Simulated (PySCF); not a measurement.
**ThO2: forces at shaken geometries**

Aim: move all atoms of relaxed ThO2 at random and read energies and forces. The species was built from a template and needn't be a known compound.

The runs use PySCF 2.14.0; BP86, Th Stuttgart RSC 1997 with ECP60, O def2-SVP; scalar-relativistic core potentials, no spin–orbit coupling.

## Step 1: The starting structure

3 atoms, charge 0, spin multiplicity 1.

Bond lengths: Th1–O2 1.907 Å, Th1–O3 1.907 Å. Angles: O2–Th1–O3 117.2°.

Geometry (Å):

```mol
O2Th
  3D, bonds by distance, orders not assigned

  3  2  0  0  0  0  0  0  0  0999 V2000
    0.0550    0.5047    0.0000 Th  0  0
   -0.0527   -0.4838    1.6277 O   0  0
   -0.0527   -0.4838   -1.6277 O   0  0
  1  2  8  0
  1  3  8  0
M  END
```

Formal oxidation states: Th +4. An earlier session relaxed this geometry at BP86, Th Stuttgart RSC 1997 with ECP60, O def2-SVP (singlet, point group C2v).

Its energy there is -558.293675 Eh.

## Step 2: Atoms moved at random, σ = 0.03 Å

File run.py (the lines that set the calculation):

```python
mol = gto.M(atom='''
Th     0.05965     0.49711    -0.00046
O     -0.05438    -0.46753     1.61543
O     -0.05573    -0.49237    -1.61497''',
    basis={'Th': 'Stuttgart RSC 1997', 'O': 'def2-SVP'},
    ecp={'Th': 'Stuttgart RSC 1997'},
    charge=0, spin=0)
mf = dft.RKS(mol, xc='B88,P86')
mf.grids.atom_grid = (50, 194)  # f atoms: unpruned, at least (60, 302)
mf = mf.density_fit()  # fitting sets: Th AutoAux, O def2-universal-JKFIT
mf.conv_tol = 1e-08; mf.max_cycle = 55
mf.kernel(dm0)  # dm0: the density of the relaxed state
```

Run with:

```
$ OMP_NUM_THREADS=2 python run.py
```

Standard output:

```text
init E= -558.31139023835
  HOMO = -0.192849757186931  LUMO = -0.10288533510538  gap/eV = 2.44806
cycle= 1 E= -558.292773082533  delta_E= 0.0186  |g|= 0.0496  |ddm|= 0.147
  HOMO = -0.201599522374231  LUMO = -0.102444005441328  gap/eV = 2.69816
cycle= 2 E= -558.286701223694  delta_E= 0.00607  |g|= 0.184  |ddm|= 0.176
  HOMO = -0.196828793265485  LUMO = -0.104450530286979  gap/eV = 2.51374
cycle= 3 E= -558.293232013354  delta_E= -0.00653  |g|= 0.0147  |ddm|= 0.131
  HOMO = -0.197120202244555  LUMO = -0.10445228764285  gap/eV = 2.52162
cycle= 4 E= -558.293254065862  delta_E= -2.21e-05  |g|= 0.00776  |ddm|= 0.0159
  HOMO = -0.197021517032049  LUMO = -0.104534224111028  gap/eV = 2.51671
cycle= 5 E= -558.293263312594  delta_E= -9.25e-06  |g|= 0.00359  |ddm|= 0.00937
  HOMO = -0.197027732538096  LUMO = -0.104532440934648  gap/eV = 2.51693
cycle= 6 E= -558.293265855057  delta_E= -2.54e-06  |g|= 0.000426  |ddm|= 0.00364
  HOMO = -0.196969938443761  LUMO = -0.104511784772832  gap/eV = 2.51591
cycle= 7 E= -558.293265885725  delta_E= -3.07e-08  |g|= 0.000106  |ddm|= 0.0018
  HOMO = -0.196974445866964  LUMO = -0.10451094589866  gap/eV = 2.51606
cycle= 8 E= -558.293265887788  delta_E= -2.06e-09  |g|= 1.48e-05  |ddm|= 0.000206
  HOMO = -0.196974533922656  LUMO = -0.104509178939232  gap/eV = 2.51611
Extra cycle  E= -558.293265887299  delta_E= 4.9e-10  |g|= 5.23e-05  |ddm|= 5.52e-05
converged SCF energy = -558.293265887299
```

It took 4.8 s on 2 threads of AMD EPYC 9R14 (Zen 4), shared host.

Read off: E = -558.293266 Eh (+0.011 eV from the relaxed state), HOMO -5.36 eV, LUMO -2.84 eV, Mulliken charge on Th1 +0.82 e, largest force component 0.695 eV/Å. 

```
atom      Fx      Fy  Fz (eV/Å)
 Th1   0.062   0.655     -0.339
  O2  -0.044  -0.426      0.695
  O3  -0.019  -0.230     -0.356
```

## Step 3: Atoms moved at random, σ = 0.06 Å

run.py (the lines that set the calculation), as its differences from that of step 2:

```diff
@@ -1,5 +1,5 @@
 mol = gto.M(atom='''
-Th     0.05965     0.49711    -0.00046
-O     -0.05438    -0.46753     1.61543
-O     -0.05573    -0.49237    -1.61497''',
+Th     0.06573     0.46513    -0.02243
+O     -0.06476    -0.48297     1.65777
+O     -0.05142    -0.44495    -1.63534''',
     basis={'Th': 'Stuttgart RSC 1997', 'O': 'def2-SVP'},
```

Run with:

```
$ OMP_NUM_THREADS=2 python run.py
```

Standard output:

```text
init E= -558.304330422102
  HOMO = -0.197279710822908  LUMO = -0.10602853007245  gap/eV = 2.48307
cycle= 1 E= -558.288330030631  delta_E= 0.016  |g|= 0.122  |ddm|= 0.349
  HOMO = -0.180521623389783  LUMO = -0.102416141292785  gap/eV = 2.12536
cycle= 2 E= -558.259017063081  delta_E= 0.0293  |g|= 0.404  |ddm|= 0.385
  HOMO = -0.193759896616051  LUMO = -0.103607920391557  gap/eV = 2.45316
cycle= 3 E= -558.291227428243  delta_E= -0.0322  |g|= 0.0362  |ddm|= 0.271
  HOMO = -0.193308837236085  LUMO = -0.104639251263393  gap/eV = 2.41282
cycle= 4 E= -558.291243104208  delta_E= -1.57e-05  |g|= 0.0311  |ddm|= 0.0613
  HOMO = -0.19447714336464  LUMO = -0.104365584221036  gap/eV = 2.45206
cycle= 5 E= -558.291423780642  delta_E= -0.000181  |g|= 0.00702  |ddm|= 0.0222
  HOMO = -0.194320444354265  LUMO = -0.10436209659418  gap/eV = 2.44789
cycle= 6 E= -558.291433853553  delta_E= -1.01e-05  |g|= 0.000548  |ddm|= 0.00847
  HOMO = -0.194339418858014  LUMO = -0.104352473725115  gap/eV = 2.44867
cycle= 7 E= -558.291433897012  delta_E= -4.35e-08  |g|= 0.000278  |ddm|= 0.00118
  HOMO = -0.194330625301696  LUMO = -0.104347320625038  gap/eV = 2.44857
cycle= 8 E= -558.29143390796  delta_E= -1.09e-08  |g|= 3.12e-05  |ddm|= 0.00048
  HOMO = -0.194332860024684  LUMO = -0.104348208675219  gap/eV = 2.44861
cycle= 9 E= -558.291433908157  delta_E= -1.97e-10  |g|= 6.62e-06  |ddm|= 4.54e-05
  HOMO = -0.194331913062637  LUMO = -0.104347751109302  gap/eV = 2.44859
Extra cycle  E= -558.291433908138  delta_E= 1.91e-11  |g|= 1.22e-05  |ddm|= 4.94e-05
converged SCF energy = -558.291433908138
```

It took 5.1 s on 2 threads of AMD EPYC 9R14 (Zen 4), shared host.

It gives: E = -558.291434 Eh (+0.061 eV from the relaxed state), HOMO -5.29 eV, LUMO -2.84 eV, Mulliken charge on Th1 +0.82 e, largest force component 2.238 eV/Å. 

```
atom      Fx      Fy  Fz (eV/Å)
 Th1   0.086   0.724      2.238
  O2   0.041   0.272     -0.618
  O3  -0.127  -0.996     -1.620
```

## Step 4: Atoms moved at random, σ = 0.03 Å

run.py (the lines that set the calculation), as its differences from that of step 3:

```diff
@@ -1,5 +1,5 @@
 mol = gto.M(atom='''
-Th     0.06573     0.46513    -0.02243
-O     -0.06476    -0.48297     1.65777
-O     -0.05142    -0.44495    -1.63534''',
+Th     0.04252     0.51321    -0.01649
+O     -0.05889    -0.52156     1.63982
+O     -0.03409    -0.45445    -1.62333''',
     basis={'Th': 'Stuttgart RSC 1997', 'O': 'def2-SVP'},
```

Run with:

```
$ OMP_NUM_THREADS=2 python run.py
```

Standard output:

```text
init E= -558.283933202194
  HOMO = -0.201151773190709  LUMO = -0.109002953144582  gap/eV = 2.50750
cycle= 1 E= -558.288676993344  delta_E= -0.00474  |g|= 0.122  |ddm|= 0.291
  HOMO = -0.177317030422745  LUMO = -0.109143889897741  gap/eV = 1.85509
cycle= 2 E= -558.245471229458  delta_E= 0.0432  |g|= 0.479  |ddm|= 0.407
  HOMO = -0.19753157387289  LUMO = -0.107094589820242  gap/eV = 2.46092
cycle= 3 E= -558.29128600265  delta_E= -0.0458  |g|= 0.0585  |ddm|= 0.303
  HOMO = -0.195766726166422  LUMO = -0.107944341747029  gap/eV = 2.38977
cycle= 4 E= -558.291673235067  delta_E= -0.000387  |g|= 0.0334  |ddm|= 0.0588
  HOMO = -0.196519206283288  LUMO = -0.107576991229461  gap/eV = 2.42024
cycle= 5 E= -558.291870101468  delta_E= -0.000197  |g|= 0.00746  |ddm|= 0.0273
  HOMO = -0.196645374898246  LUMO = -0.107576022170818  gap/eV = 2.42370
cycle= 6 E= -558.291882157682  delta_E= -1.21e-05  |g|= 0.000943  |ddm|= 0.00751
  HOMO = -0.196698344774592  LUMO = -0.107578397191542  gap/eV = 2.42508
cycle= 7 E= -558.291882314338  delta_E= -1.57e-07  |g|= 0.00034  |ddm|= 0.00244
  HOMO = -0.196694476732791  LUMO = -0.10757279535196  gap/eV = 2.42512
cycle= 8 E= -558.291882334006  delta_E= -1.97e-08  |g|= 2.67e-05  |ddm|= 0.000439
  HOMO = -0.19669631313144  LUMO = -0.107574380738637  gap/eV = 2.42513
cycle= 9 E= -558.291882334119  delta_E= -1.13e-10  |g|= 4.65e-06  |ddm|= 0.000155
  HOMO = -0.196697015020316  LUMO = -0.107574360226479  gap/eV = 2.42515
Extra cycle  E= -558.291882334075  delta_E= 4.37e-11  |g|= 1.59e-05  |ddm|= 1.85e-05
converged SCF energy = -558.291882334075
```

Wall time 5 s (2 threads of AMD EPYC 9R14 (Zen 4), shared host).

It gives: E = -558.291882 Eh (+0.049 eV from the relaxed state), HOMO -5.35 eV, LUMO -2.93 eV, Mulliken charge on Th1 +0.83 e, largest force component 1.991 eV/Å. 

```
atom      Fx      Fy  Fz (eV/Å)
 Th1  -0.047  -0.276      1.991
  O2   0.079   0.752     -1.181
  O3  -0.032  -0.476     -0.810
```

## Step 5: Results

| σ (Å) | energy rise (eV) | harmonic estimate −½ F·u (eV) | largest force component (eV/Å) |
| --- | --- | --- | --- |
| 0.03 | 0.011 | 0.011 | 0.70 |
| 0.03 | 0.049 | 0.048 | 1.99 |
| 0.06 | 0.061 | 0.062 | 2.24 |

Every displacement raises the energy. For a harmonic well the rise equals −½ F·u; at σ = 0.03 Å the two differ by 2 %, from anharmonicity and the small forces left at the relaxed point. Spin–orbit coupling is left out.
